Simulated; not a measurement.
# TeSe2: the cost of one run

Program: an electronic-structure code. Level of theory: DFT PBE, scalar-relativistic, plane waves, PAW. These are calculated values, not measurements.

### Step 1. The starting structure

The structure is monoclinic, space group C2 (No. 5). The conventional cell has a = 8.088 Å, b = 4.371 Å, c = 5.286 Å, α = 90.00°, β = 91.59°, γ = 90.00°. Te (site symmetry 2) is surrounded by 2 Se at 2.59 Å. Se (site symmetry 1) is surrounded by 1 Se at 2.41 Å and 1 Te at 2.59 Å.

Coordinates:

```cif
data_structure
_symmetry_space_group_name_H-M 'P 1'
_symmetry_Int_Tables_number 1
_cell_length_a 4.5968
_cell_length_b 4.5968
_cell_length_c 5.2858
_cell_angle_alpha 91.397
_cell_angle_beta 91.397
_cell_angle_gamma 56.780
_cell_volume 93.40
loop_
_atom_site_label
_atom_site_type_symbol
_atom_site_fract_x
_atom_site_fract_y
_atom_site_fract_z
_atom_site_occupancy
Te1 Te 0.75378 0.24622 0.50000 1
Se1 Se 0.01409 0.76786 0.84024 1
Se2 Se 0.23214 0.98591 0.15976 1
```

This is candidate A: structure listed in a database for this formula (C2, No. 5).

(A quick probe on a coarse mesh, which set the mesh and smearing, is not shown.)

### Step 3. Full relaxation (candidate A)

Contents of input.yaml:

```yaml
crystal:
  lattice:
    - [4.043962919, -2.18566192, 0.0]
    - [4.043962919, 2.18566192, 0.0]
    - [-0.1464694375, 0.0, 5.2837660556]
  atoms:
    - { symbol: Te, position: [0.75377846, 0.24622154, 0.5] }
    - { symbol: Se, position: [0.01408546, 0.76786292, 0.84024208] }
    - { symbol: Se, position: [0.23213708, 0.98591454, 0.15975792] }
basis:
  ecutwfc: 420
kpoints:
  mp_grid: { grid: [8, 8, 6] }
hamiltonian:
  xc: pbe
scf:
  occupations: { method: gaussian, width: 0.02 }
output:
  forces: true
  stress: true
  eigenvalues: true
relax:
  adjacent_minimum: "off"
  f_tol: 0.01
  max_steps: 80
  cell: { stress_tol: 0.05 }
```

The run is started by

```sh
dft run input.yaml --threads 1 --pin off --max-ram 2560MiB --backend cpu --events-out ev --progress --plain --runs-dir out
```

What time and memory should one allow on 1 thread of Arm Neoverse V1, shared host?

About 5.2 min, with a peak of 0.51 GiB.
